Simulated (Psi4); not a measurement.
# MoH2O4 (molybdic acid): M06-L/def2-SVP (core potential)

Aim: the vertical singlet–triplet gap of MoH2O4 (molybdic acid) at M06-L/def2-SVP (core potential), from 2 runs. 

The results are computed with Psi4 1.11.

4 further runs of the same task are left out: 2 that didn't finish, 2 set aside as unsound or not needed.

### 1 The structure to begin with

MoH2O4: 7 atoms, total charge 0, spin state singlet. As SMILES, `[O]=[Mo](=[O])([OH])[OH]`. Geometry: relaxed at PBE0-D4/def2-TZVP. This is one conformer, not always the lowest.

Bond lengths: O1–Mo2 1.675 Å, Mo2–O3 1.675 Å, Mo2–O4 1.869 Å, Mo2–O5 1.869 Å, O4–H6 0.961 Å, O5–H7 0.961 Å. Angles: O1–Mo2–O3 109.2°, O1–Mo2–O4 108.8°, O1–Mo2–O5 110.0°, O3–Mo2–O4 110.0°, O3–Mo2–O5 108.8°, O4–Mo2–O5 110.1°, Mo2–O4–H6 123.2°, Mo2–O5–H7 123.3°.

### 2 Energy and forces at M06-L/def2-SVP (core potential)

The input, h2moo4.xyz:

```xyz
7
H2MoO4
O      0.052590    -1.899690    -0.237080
Mo     0.095070    -0.287340     0.216430
O      0.633380    -0.173900     1.799000
O     -1.628350     0.423020     0.074620
O      1.271080     0.657000    -0.888140
H     -2.030050     0.970480     0.754330
H      1.606280     0.310450    -1.719170
```

The input, job.py:

```python
import psi4

psi4.set_memory(2200000000)
psi4.set_num_threads(1)
psi4.core.set_output_file('run.log', False)

with open('h2moo4.xyz') as f:
    atoms = ''.join(f.readlines()[2:])
m = psi4.geometry('0 1\n' + atoms + 'symmetry c1')

options = {'reference': 'rks', 'puream': True, 'e_convergence': 1e-09, 'd_convergence': 1e-08, 'scf_type': 'pk', 'dft_radial_points': 99, 'dft_spherical_points': 590}
psi4.set_options(options)

E, wfn = psi4.gradient("m06-l/def2-SVP", return_wfn=True)
psi4.oeprop(wfn, "MULLIKEN_CHARGES", "MAYER_INDICES", "DIPOLE")
print('gradient / Eh bohr^-1')
print(E.np.round(6))
print(f'energy = {wfn.energy():.10f} Eh')
```

Started as:

```bash
$ python job.py
```

run.log:

```text
[...]
    !!!  WARNING: ECP capability is in beta. Please check occupations closely.  !!!
[...]
  Running in c1 symmetry.
[...]
  Nuclear repulsion =  226.529775144928550
[...]
  Multiplicity = 1
[...]
  Nalpha       = 24
  Nbeta        = 24
[...]
    Number of basis functions: 97
[...]
   @RKS iter   1:  -368.94157301787232    1.58082e-01   1.81079e-02 DIIS/ADIIS
[...]
   @RKS iter  15:  -370.23101466066055   -5.68434e-13   2.49476e-09 DIIS
[...]
    Orbital Energies [Eh]
    ---------------------
    Doubly Occupied:
       1A    -19.009183     2A    -19.009173     3A    -18.996074
       4A    -18.996071     5A     -2.615588     6A     -1.649451
       7A     -1.640872     8A     -1.632547     9A     -0.977092
      10A     -0.971924    11A     -0.895474    12A     -0.886281
      13A     -0.506927    14A     -0.502689    15A     -0.403667
      16A     -0.403421    17A     -0.392468    18A     -0.376849
      19A     -0.356004    20A     -0.323690    21A     -0.322424
      22A     -0.309062    23A     -0.305837    24A     -0.287815
[...]
  @RKS Final Energy:  -370.23101466066055
   => Energetics <=
    Nuclear Repulsion Energy =            226.5297751449285499
    One-Electron Energy =                -982.2226944341269927
    Two-Electron Energy =                 428.3708635847078199
    DFT Exchange-Correlation Energy =     -42.9089589561698688
    Empirical Dispersion Energy =           0.0000000000000000
    VV10 Nonlocal Energy =                  0.0000000000000000
    Total Energy =                       -370.2310146606605485
[...]
  -Total Gradient:
     Atom            X                  Y                   Z
    ------   -----------------  -----------------  -----------------
       1        0.000333978691     0.014298794824     0.004127183076
       2        0.001362968473    -0.004109177530     0.003085520280
       3       -0.004704632455    -0.001082913412    -0.014072969921
       4        0.006929933090    -0.001308296076     0.003241107180
       5       -0.004547259249    -0.005904069405     0.002184289194
       6        0.002666639409    -0.002860712751    -0.002775774980
       7       -0.002017274204     0.000893291844     0.004266070296
[...]
 Multipole Moments:
 ------------------------------------------------------------------------------------
     Multipole            Electronic (a.u.)      Nuclear  (a.u.)        Total (a.u.)
 ------------------------------------------------------------------------------------
 L = 1.  Multiply by 2.5417464519 to convert [e a0] to [Debye]
 Dipole X            :          0.8864334           -1.1409003           -0.2544669
 Dipole Y            :         -2.6785068            3.4477678            0.7692610
 Dipole Z            :          2.0173237           -2.5967996           -0.5794759
 Magnitude           :                                                    0.9961467
[...]
  Mulliken Charges: (a.u.)
   Center  Symbol    Alpha    Beta     Spin     Total
       1     O     4.20773  4.20773  0.00000 -0.41545
       2    MO     6.33708  6.33708  0.00000  1.32584
       3     O     4.20773  4.20773  0.00000 -0.41546
       4     O     4.24654  4.24654  0.00000 -0.49309
       5     O     4.24654  4.24654  0.00000 -0.49309
       6     H     0.37719  0.37719  0.00000  0.24562
       7     H     0.37719  0.37719  0.00000  0.24562
   Total alpha = 24.00000, Total beta = 24.00000, Total charge = -0.00000
  Mayer Bond Indices:
[...]
```

On the terminal:

```text
gradient / Eh bohr^-1
[[ 0.000334  0.014299  0.004127]
 [ 0.001363 -0.004109  0.003086]
 [-0.004705 -0.001083 -0.014073]
 [ 0.00693  -0.001308  0.003241]
 [-0.004547 -0.005904  0.002184]
 [ 0.002667 -0.002861 -0.002776]
 [-0.002017  0.000893  0.004266]]
energy = -370.2310146607 Eh
```

It took 31 s on 1 thread of Intel Xeon 6975P-C (Granite Rapids), shared host; peak memory 1.1 GiB.

### 3 The triplet at the same level

The input, h2moo4.inp:

```
memory 2.2 GB

molecule {
  0 3
  O
  Mo 1 1.675455
  O 2 1.675462 1 109.20653
  O 2 1.869465 1 108.76955 3 -120.06705
  O 2 1.869452 1 110.00701 3 119.30591
  H 4 0.960771 2 123.2499 1 134.28095
  H 5 0.960764 2 123.25297 1 14.71854
  symmetry c1
}

set {
  basis def2-SVP
  reference uks
  puream true
  e_convergence 1e-09
  d_convergence 1e-08
  scf_type pk
  dft_radial_points 99
  dft_spherical_points 590
  maxiter 100
}

e, wfn = gradient('m06-l', return_wfn=True)
print_variables()
```

Started as:

```bash
$ psi4 -n 1 h2moo4.inp h2moo4.out
```

h2moo4.out (excerpt; [...] marks lines left out):

```text
[...]
    !!!  WARNING: ECP capability is in beta. Please check occupations closely.  !!!
[...]
  Running in c1 symmetry.
[...]
  Nuclear repulsion =  226.529775718875555
[...]
  Multiplicity = 3
[...]
  Nalpha       = 25
  Nbeta        = 23
[...]
    Number of basis functions: 97
[...]
   @UKS iter   1:  -369.26956022507426   -1.12006e-01   1.44179e-02 ADIIS/DIIS
[...]
   @UKS iter  24:  -370.06602738612804   -5.11591e-13   6.87274e-09 DIIS
[...]
   @S^2 Observed:                2.021745594E+00
[...]
  @UKS Final Energy:  -370.06602738612804
   => Energetics <=
    Nuclear Repulsion Energy =            226.5297757188755554
    One-Electron Energy =                -982.4782380156525505
    Two-Electron Energy =                 428.8886636072425063
    DFT Exchange-Correlation Energy =     -43.0062286965934817
    Empirical Dispersion Energy =           0.0000000000000000
    VV10 Nonlocal Energy =                  0.0000000000000000
    Total Energy =                       -370.0660273861280416
[...]
 Multipole Moments:
 ------------------------------------------------------------------------------------
     Multipole            Electronic (a.u.)      Nuclear  (a.u.)        Total (a.u.)
 ------------------------------------------------------------------------------------
 L = 1.  Multiply by 2.5417464519 to convert [e a0] to [Debye]
 Dipole X            :          0.0004886           -0.0004625            0.0000261
 Dipole Y            :         -3.2907578            3.6392727            0.3485149
 Dipole Z            :         -2.3384490            2.5860806            0.2476317
 Magnitude           :                                                    0.4275326
[...]
  -Total Gradient:
     Atom            X                  Y                   Z
    ------   -----------------  -----------------  -----------------
       1        0.006437795905     0.011994984181     0.121647361872
       2        0.000003670290    -0.109244755564    -0.077618167846
       3       -0.006437224600     0.118825122124    -0.028693902477
       4        0.011052802885    -0.018449279710     0.000860885995
       5       -0.011053383976    -0.005255314192    -0.017715371718
       6        0.003569231530     0.003949612119    -0.003527224851
       7       -0.003572724367    -0.002034650522     0.004894406447
[...]
```

It took 59 s on 1 thread of Intel Xeon 6975P-C (Granite Rapids), shared host; peak memory 1.1 GiB.

### 4 What came out

Level: M06-L/def2-SVP (core potential).

| quantity | value |
| --- | --- |
| singlet: total energy | -370.23101 Eh |
| singlet: dipole moment | 2.53 D |
| singlet: HOMO energy | -7.83 eV |
| singlet: LUMO energy | -2.85 eV |
| singlet: HOMO–LUMO gap | 4.98 eV |
| singlet: largest force on an atom | 0.765 eV/Å |
| triplet: total energy | -370.06603 Eh |
| triplet: dipole moment | 1.09 D |
| triplet: HOMO energy (highest over α and β) | -3.07 eV |
| triplet: ⟨S²⟩ | 2.022 |
| triplet: largest force on an atom | 6.891 eV/Å |
| vertical energy of the triplet above the singlet | 4.490 eV |

What this shows: At this shape the triplet lies 4.49 eV (433 kJ/mol) above the singlet. The largest force (singlet) is 0.77 eV/Å: the shape isn't a stationary point for this species at this level.
